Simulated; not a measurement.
# Mg3VO4: the cost of one run

Method: DFT PBE, scalar-relativistic, plane waves, PAW.

**1. Starting point**

Symmetry: Pm-3m, No. 221, cubic system. Conventional cell: a = 4.309 Å, b = 4.309 Å, c = 4.309 Å, α = 90.00°, β = 90.00°, γ = 90.00°. Around Mg (site symmetry 4/mmm) lie 6 O at 2.15 Å. V (site symmetry m-3m) has 6 O at 2.15 Å as nearest neighbours. O (site symmetry 4/mmm) has 4 Mg at 2.15 Å and 2 V at 2.15 Å as nearest neighbours. Around O (site symmetry m-3m) lie 6 Mg at 2.15 Å.

Coordinates:

```cif
data_structure
_symmetry_space_group_name_H-M 'Pm-3m'
_symmetry_Int_Tables_number 221
_cell_length_a 4.3091
_cell_length_b 4.3091
_cell_length_c 4.3091
_cell_angle_alpha 90.000
_cell_angle_beta 90.000
_cell_angle_gamma 90.000
_cell_volume 80.01
loop_
_atom_site_label
_atom_site_type_symbol
_atom_site_symmetry_multiplicity
_atom_site_Wyckoff_symbol
_atom_site_fract_x
_atom_site_fract_y
_atom_site_fract_z
_atom_site_occupancy
Mg1 Mg 3 c 0.00000 0.50000 0.50000 1
V1 V 1 a 0.00000 0.00000 0.00000 1
O1 O 3 d 0.50000 0.00000 0.00000 1
O2 O 1 b 0.50000 0.50000 0.50000 1
```

The structure comes from the Materials Project (structure only).

(A quick probe on a coarse mesh, which set the mesh and smearing, is not shown.)

**3. The listed cell as it stands**

The input, input.yaml:

```yaml
crystal:
  lattice:
    - [4.30910816, 0.0, 0.0]
    - [0.0, 4.30910816, 0.0]
    - [0.0, 0.0, 4.30910816]
  atoms:
    - { symbol: Mg, position: [0.0, 0.5, 0.5] }
    - { symbol: Mg, position: [0.5, 0.0, 0.5] }
    - { symbol: Mg, position: [0.5, 0.5, 0.0] }
    - { symbol: V, position: [0.0, 0.0, 0.0], spin: 2.38 }
    - { symbol: O, position: [0.5, 0.0, 0.0] }
    - { symbol: O, position: [0.5, 0.5, 0.5] }
    - { symbol: O, position: [0.0, 0.0, 0.5] }
    - { symbol: O, position: [0.0, 0.5, 0.0] }
basis:
  ecutwfc: 420
kpoints:
  mp_grid: { grid: [8, 8, 8] }
hamiltonian:
  xc: pbe
scf:
  occupations: { method: gaussian, width: 0.1 }
output:
  forces: true
  stress: true
  eigenvalues: true
  populations: true
  write_density: true
  write_potential: true
  elf: true
  volumetric_format: npy
magnetization:
  spin_polarized: true
```

Started as:

```console
> dft run input.yaml --threads 1 --pin off --max-ram 2560MiB --backend cpu --events-out ev --progress --plain --runs-dir out
```

Q: Estimate wall time and peak memory on 1 thread of Intel Xeon Platinum 8488C (Sapphire Rapids), shared host.

About 14 s, with a peak of 0.52 GiB.
